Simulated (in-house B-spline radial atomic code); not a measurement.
# Ds²²⁺: excited configurations

Aim: the energies of several excited configurations of Ds²²⁺ above a reference configuration, each from its own self-consistent run.

Program: in-house B-spline radial atomic code version 1. Level of theory: Dirac-Hartree-Fock, average of configuration, Fermi nucleus, basis-set limit. These are calculated values, not measurements, unless marked.

## Step 1: The atom as given

- element: darmstadtium (Z = 110)
- charge: +22
- electrons: 88
- configuration: [Xe] 4f14 5d10 5f8 6s2
- Hamiltonian: Dirac-Coulomb
- nucleus: Fermi, rms radius 6.052 fm

Outer shells as boxes (Hund's rule):

[Xe] 4f14 5d10 5f8 6s2
```
[Xe] core
4f [↑↓][↑↓][↑↓][↑↓][↑↓][↑↓][↑↓]
5d [↑↓][↑↓][↑↓][↑↓][↑↓]
5f [↑↓][↑ ][↑ ][↑ ][↑ ][↑ ][↑ ]
6s [↑↓]
```

The boxes draw the filling by Hund's rule, which heavy ions in jj coupling don't follow; these runs average over all states of the configuration.

The configuration is taken from the isoelectronic series, and need not be the lowest at this charge.

The run's settings:

```ini
Z = 110
electrons = 88.0
configuration = [Xe] 4f14 5d10 5f8 6s2
hamiltonian = dirac
method = hf
spin_polarised = False
nucleus = fermi
rms_radius = 6.0522139476378785
mass_number = 282
atomic_mass = 282.166174
speed_of_light = 137.035999084
```

From the earlier run of the reference: total energy -44862.612426 hartree. Levels, eight at most:

```csv
orbital,occupation,energy (eV),<r> (bohr)
5s1/2,2,-1242.17,0.4683
5p1/2,2,-1131.67,0.4769
5p3/2,4,-935.02,0.5514
5d3/2,4,-769.49,0.5764
5d5/2,6,-739.69,0.5980
6s1/2,2,-562.61,0.8667
5f5/2,3.42857,-544.36,0.6523
5f7/2,4.57143,-537.78,0.6629
```

## Step 2: Run with [Xe] 4f14 5d10 5f7 6s2 6f1

The settings differ from step 1 so:

```diff
@@ -2,3 +2,3 @@
 electrons = 88.0
-configuration = [Xe] 4f14 5d10 5f8 6s2
+configuration = [Xe] 4f14 5d10 5f7 6s2 6f1
 hamiltonian = dirac
```

Main fields of the result record, rounded:

```text
status: converged
iterations: 9
energy [hartree]: {"total": -44854.1989561, "kinetic": 62737.3449072, "nuclear": -121315.71945, "coulomb": 14351.4710657, "exact_exchange": -627.295479158}
breit [hartree]: {"gaunt": 82.45019, "retardation": -8.388139, "frequency_dependence": -2.350937}
qed [hartree]: {"self_energy": 78.64817, "uehling": -27.08441, "wichmann_kroll": 1.69391}
recoil [hartree]: 0.04330511
total_with_corrections [hartree]: -44729.1868622
orbitals [hartree, bohr; first row names the columns]:
  - ["name", "occ", "eps", "<r>"]
  - ["1s1/2", 2.0, -6753.4673, 0.010168]
  - ["2s1/2", 2.0, -1383.934, 0.041707]
  - ["2p1/2", 2.0, -1345.0992, 0.032587]
  - ["2p3/2", 4.0, -985.29346, 0.045581]
  - ["3s1/2", 2.0, -387.0062, 0.11021]
  - ["3p1/2", 2.0, -368.59489, 0.10217]
  - ["3p3/2", 4.0, -281.32413, 0.12522]
  - ["3d3/2", 4.0, -253.08032, 0.10697]
  - ["3d5/2", 6.0, -237.90638, 0.11331]
  - ["4s1/2", 2.0, -125.01079, 0.23647]
  - ["4p1/2", 2.0, -116.09264, 0.23231]
  - ["4p3/2", 4.0, -91.100877, 0.27354]
  - ["4d3/2", 4.0, -77.306716, 0.26516]
  - ["4d5/2", 6.0, -73.162216, 0.27636]
  - ["5s1/2", 2.0, -46.148199, 0.46763]
  - ["5p1/2", 2.0, -42.078905, 0.47598]
  - ["5p3/2", 4.0, -34.813996, 0.54984]
  - ["4f5/2", 6.0, -55.068765, 0.25606]
  - ["4f7/2", 8.0, -53.871936, 0.26127]
  - ["5d3/2", 4.0, -28.702094, 0.57402]
  - ["5d5/2", 6.0, -27.596242, 0.59537]
  - ["5f5/2", 3.0, -20.422049, 0.64642]
  - ["5f7/2", 4.0, -20.175648, 0.6567]
  - ["6s1/2", 2.0, -20.965127, 0.86112]
  - ["6f5/2", 0.42857, -11.44769, 1.2863]
  - ["6f7/2", 0.57143, -11.358636, 1.2982]
sum_r [bohr^k]: {"-1": 1103.61, "1": 28.29801, "2": 15.93733}
energy_minus_base [hartree]: 8.41346991
energy_minus_base_with_corrections [hartree]: 8.41701823
```

Wall time 2.2 s (1 thread, shared host).

energy_minus_base is the energy less that of the reference run.

## Step 3: [Xe] 4f13 5d10 5f8 6s2 7d1

The settings differ from step 2 so:

```diff
@@ -2,3 +2,3 @@
 electrons = 88.0
-configuration = [Xe] 4f14 5d10 5f7 6s2 6f1
+configuration = [Xe] 4f13 5d10 5f8 6s2 7d1
 hamiltonian = dirac
```

Result record:

```text
status: converged
iterations: 9
energy [hartree]: {"total": -44818.5431597, "kinetic": 62707.5563127, "nuclear": -121153.847772, "coulomb": 14250.9576, "exact_exchange": -623.209300495}
breit [hartree]: {"gaunt": 82.43857, "retardation": -8.389234, "frequency_dependence": -2.352567}
qed [hartree]: {"self_energy": 78.66215, "uehling": -27.08798, "wichmann_kroll": 1.694131}
recoil [hartree]: 0.04331405
total_with_corrections [hartree]: -44693.5347751
orbitals [hartree, bohr; first row names the columns]:
  - ["name", "occ", "eps", "<r>"]
  - ["1s1/2", 2.0, -6754.9756, 0.010168]
  - ["2s1/2", 2.0, -1385.5218, 0.041709]
  - ["2p1/2", 2.0, -1346.666, 0.032589]
  - ["2p3/2", 4.0, -986.89191, 0.045583]
  - ["3s1/2", 2.0, -388.66619, 0.1102]
  - ["3p1/2", 2.0, -370.24942, 0.10216]
  - ["3p3/2", 4.0, -282.95886, 0.12519]
  - ["3d3/2", 4.0, -254.71759, 0.10694]
  - ["3d5/2", 6.0, -239.54254, 0.11327]
  - ["4s1/2", 2.0, -126.32779, 0.236]
  - ["4p1/2", 2.0, -117.41096, 0.23179]
  - ["4p3/2", 4.0, -92.265855, 0.2727]
  - ["4d3/2", 4.0, -78.475608, 0.26413]
  - ["4d5/2", 6.0, -74.294209, 0.27521]
  - ["5s1/2", 2.0, -46.804456, 0.46508]
  - ["5p1/2", 2.0, -42.725715, 0.47308]
  - ["5p3/2", 4.0, -35.342232, 0.54624]
  - ["4f5/2", 5.5714, -56.367049, 0.25422]
  - ["4f7/2", 7.4286, -55.155248, 0.25933]
  - ["5d3/2", 4.0, -29.217288, 0.56928]
  - ["5d5/2", 6.0, -28.087454, 0.59041]
  - ["5f5/2", 3.4286, -20.835818, 0.63908]
  - ["5f7/2", 4.5714, -20.580078, 0.64933]
  - ["6s1/2", 2.0, -21.248056, 0.85546]
  - ["7d3/2", 0.4, -9.3985413, 1.746]
  - ["7d5/2", 0.6, -9.2227041, 1.7807]
sum_r [bohr^k]: {"-1": 1102.139, "1": 28.97913, "2": 17.72223}
energy_minus_base [hartree]: 44.0692663
energy_minus_base_with_corrections [hartree]: 44.0691054
```

It took 2.4 s on 1 thread, shared host.

## Step 4: Configuration [Xe] 4f14 5d9 5f8 6s2 9g1

The settings differ from step 3 so:

```diff
@@ -2,3 +2,3 @@
 electrons = 88.0
-configuration = [Xe] 4f13 5d10 5f8 6s2 7d1
+configuration = [Xe] 4f14 5d9 5f8 6s2 9g1
 hamiltonian = dirac
```

Result record:

```text
status: converged
iterations: 9
energy [hartree]: {"total": -44838.7316822, "kinetic": 62721.3372678, "nuclear": -121227.693227, "coulomb": 14293.3536734, "exact_exchange": -625.729396072}
breit [hartree]: {"gaunt": 82.42104, "retardation": -8.383478, "frequency_dependence": -2.350795}
qed [hartree]: {"self_energy": 78.64952, "uehling": -27.08543, "wichmann_kroll": 1.693971}
recoil [hartree]: 0.04329834
total_with_corrections [hartree]: -44713.743559
orbitals [hartree, bohr; first row names the columns]:
  - ["name", "occ", "eps", "<r>"]
  - ["1s1/2", 2.0, -6754.2768, 0.010168]
  - ["2s1/2", 2.0, -1384.7211, 0.041706]
  - ["2p1/2", 2.0, -1345.8945, 0.032587]
  - ["2p3/2", 4.0, -986.07334, 0.045579]
  - ["3s1/2", 2.0, -387.71324, 0.1102]
  - ["3p1/2", 2.0, -369.309, 0.10216]
  - ["3p3/2", 4.0, -282.02336, 0.12521]
  - ["3d3/2", 4.0, -253.79132, 0.10697]
  - ["3d5/2", 6.0, -238.61233, 0.11331]
  - ["4s1/2", 2.0, -125.67177, 0.23645]
  - ["4p1/2", 2.0, -116.75265, 0.23229]
  - ["4p3/2", 4.0, -91.755959, 0.27348]
  - ["4d3/2", 4.0, -77.956842, 0.26539]
  - ["4d5/2", 6.0, -73.810334, 0.27662]
  - ["5s1/2", 2.0, -46.726045, 0.46712]
  - ["5p1/2", 2.0, -42.639822, 0.47538]
  - ["5p3/2", 4.0, -35.350279, 0.54912]
  - ["4f5/2", 6.0, -55.731215, 0.25594]
  - ["4f7/2", 8.0, -54.533456, 0.26115]
  - ["5d3/2", 3.6, -29.298361, 0.57271]
  - ["5d5/2", 5.4, -28.189592, 0.59385]
  - ["5f5/2", 3.4286, -20.945554, 0.64482]
  - ["5f7/2", 4.5714, -20.696242, 0.65499]
  - ["6s1/2", 2.0, -21.459884, 0.85816]
  - ["9g7/2", 0.44444, -3.6623289, 4.2606]
  - ["9g9/2", 0.55556, -3.6582411, 4.2658]
sum_r [bohr^k]: {"-1": 1102.81, "1": 31.29697, "2": 34.70406}
energy_minus_base [hartree]: 23.8807438
energy_minus_base_with_corrections [hartree]: 23.8603215
```

It took 4.5 s on 1 thread, shared host.

## Step 5: [Xe] 4f13 5d10 5f8 6s2 7g1

The settings differ from step 4 so:

```diff
@@ -2,3 +2,3 @@
 electrons = 88.0
-configuration = [Xe] 4f14 5d9 5f8 6s2 9g1
+configuration = [Xe] 4f13 5d10 5f8 6s2 7g1
 hamiltonian = dirac
```

Result record:

```text
status: converged
iterations: 9
energy [hartree]: {"total": -44815.5158274, "kinetic": 62704.3382205, "nuclear": -121137.54685, "coulomb": 14240.8378529, "exact_exchange": -623.145050876}
breit [hartree]: {"gaunt": 82.43206, "retardation": -8.38817, "frequency_dependence": -2.352541}
qed [hartree]: {"self_energy": 78.66225, "uehling": -27.08811, "wichmann_kroll": 1.694139}
recoil [hartree]: 0.0433104
total_with_corrections [hartree]: -44690.5128895
orbitals [hartree, bohr; first row names the columns]:
  - ["name", "occ", "eps", "<r>"]
  - ["1s1/2", 2.0, -6755.1249, 0.010168]
  - ["2s1/2", 2.0, -1385.6671, 0.041708]
  - ["2p1/2", 2.0, -1346.8128, 0.032588]
  - ["2p3/2", 4.0, -987.03593, 0.045583]
  - ["3s1/2", 2.0, -388.79458, 0.1102]
  - ["3p1/2", 2.0, -370.37952, 0.10216]
  - ["3p3/2", 4.0, -283.08416, 0.12518]
  - ["3d3/2", 4.0, -254.8465, 0.10694]
  - ["3d5/2", 6.0, -239.67005, 0.11327]
  - ["4s1/2", 2.0, -126.43726, 0.23599]
  - ["4p1/2", 2.0, -117.52083, 0.23178]
  - ["4p3/2", 4.0, -92.373289, 0.27269]
  - ["4d3/2", 4.0, -78.58351, 0.26412]
  - ["4d5/2", 6.0, -74.401463, 0.2752]
  - ["5s1/2", 2.0, -46.90726, 0.46511]
  - ["5p1/2", 2.0, -42.82849, 0.47311]
  - ["5p3/2", 4.0, -35.446745, 0.54627]
  - ["4f5/2", 5.5714, -56.477371, 0.2542]
  - ["4f7/2", 7.4286, -55.265187, 0.25931]
  - ["5d3/2", 4.0, -29.321655, 0.56932]
  - ["5d5/2", 6.0, -28.191933, 0.59044]
  - ["5f5/2", 3.4286, -20.941974, 0.63901]
  - ["5f7/2", 4.5714, -20.686226, 0.64925]
  - ["6s1/2", 2.0, -21.348206, 0.85537]
  - ["7g7/2", 0.44444, -6.2710598, 2.2932]
  - ["7g9/2", 0.55556, -6.2612618, 2.2975]
sum_r [bohr^k]: {"-1": 1101.99, "1": 29.50725, "2": 20.26892}
energy_minus_base [hartree]: 47.0965986
energy_minus_base_with_corrections [hartree]: 47.090991
```

It took 2.6 s on 1 thread, shared host.

## Step 6: Configuration [Xe] 4f13 5d10 5f8 6s2 6p1

The settings differ from step 5 so:

```diff
@@ -2,3 +2,3 @@
 electrons = 88.0
-configuration = [Xe] 4f13 5d10 5f8 6s2 7g1
+configuration = [Xe] 4f13 5d10 5f8 6s2 6p1
 hamiltonian = dirac
```

Result record:

```text
status: converged
iterations: 9
energy [hartree]: {"total": -44827.1160598, "kinetic": 62719.3893669, "nuclear": -121209.36435, "coulomb": 14286.5624801, "exact_exchange": -623.70355733}
breit [hartree]: {"gaunt": 82.4621, "retardation": -8.392463, "frequency_dependence": -2.354028}
qed [hartree]: {"self_energy": 78.66659, "uehling": -27.08869, "wichmann_kroll": 1.694199}
recoil [hartree]: 0.043305
total_with_corrections [hartree]: -44702.0850403
orbitals [hartree, bohr; first row names the columns]:
  - ["name", "occ", "eps", "<r>"]
  - ["1s1/2", 2.0, -6754.4868, 0.010168]
  - ["2s1/2", 2.0, -1385.0724, 0.041709]
  - ["2p1/2", 2.0, -1346.2113, 0.032589]
  - ["2p3/2", 4.0, -986.44673, 0.045583]
  - ["3s1/2", 2.0, -388.23912, 0.1102]
  - ["3p1/2", 2.0, -369.82272, 0.10216]
  - ["3p3/2", 4.0, -282.5346, 0.12519]
  - ["3d3/2", 4.0, -254.28858, 0.10694]
  - ["3d5/2", 6.0, -239.11442, 0.11327]
  - ["4s1/2", 2.0, -125.91538, 0.23601]
  - ["4p1/2", 2.0, -116.99947, 0.2318]
  - ["4p3/2", 4.0, -91.858094, 0.27271]
  - ["4d3/2", 4.0, -78.062433, 0.26417]
  - ["4d5/2", 6.0, -73.881886, 0.27525]
  - ["5s1/2", 2.0, -46.421674, 0.46519]
  - ["5p1/2", 2.0, -42.345068, 0.47322]
  - ["5p3/2", 4.0, -34.971137, 0.54674]
  - ["4f5/2", 5.5714, -55.953014, 0.25427]
  - ["4f7/2", 7.4286, -54.741471, 0.25937]
  - ["5d3/2", 4.0, -28.844713, 0.57033]
  - ["5d5/2", 6.0, -27.716323, 0.59151]
  - ["5f5/2", 3.4286, -20.475701, 0.64134]
  - ["5f7/2", 4.5714, -20.219955, 0.65167]
  - ["6s1/2", 2.0, -21.0118, 0.85968]
  - ["6p1/2", 0.33333, -19.44794, 0.89099]
  - ["6p3/2", 0.66667, -17.09452, 1.0088]
sum_r [bohr^k]: {"-1": 1102.643, "1": 28.2232, "2": 15.36142}
energy_minus_base [hartree]: 35.4963662
energy_minus_base_with_corrections [hartree]: 35.5188402
```

It took 2.9 s on 1 thread, shared host.

## Step 7: The excitation energies

| net move | configuration | energy above the reference (eV) | with Breit, QED, recoil (eV) | largest <r> (bohr) |
| --- | --- | --- | --- | --- |
| 5f → 6f | [Xe] 4f14 5d10 5f7 6s2 6f1 | 228.94 | 229.04 | 1.30 |
| 5d → 9g | [Xe] 4f14 5d9 5f8 6s2 9g1 | 649.83 | 649.27 | 4.27 |
| 4f → 6p | [Xe] 4f13 5d10 5f8 6s2 6p1 | 965.91 | 966.52 | 1.01 |
| 4f → 7d | [Xe] 4f13 5d10 5f8 6s2 7d1 | 1199.19 | 1199.18 | 1.78 |
| 4f → 7g | [Xe] 4f13 5d10 5f8 6s2 7g1 | 1281.56 | 1281.41 | 2.30 |

Quantum defects of the promoted electron, δ = n − ζ/√(−2ε) with ζ = 23 and ε its orbital energy in hartree:

| promotion | δ |
| --- | --- |
| 5d → 9g | 0.499 |
| 4f → 7d | 1.665 |
| 4f → 7g | 0.503 |

The energies run from 228.94 eV (5f → 6f) to 1281.56 eV (4f → 7g). 4 of them lie more than 2 % above the ionisation threshold that Koopmans' theorem gives (537.78 eV), where such states can decay by emitting an electron. Two partly filled shells share a symmetry and can mix in the average, which may lower the energy, for: 5f → 6f; 4f → 6p; 4f → 7d; 4f → 7g. These are averages over configurations, without correlation, not spectroscopic levels.
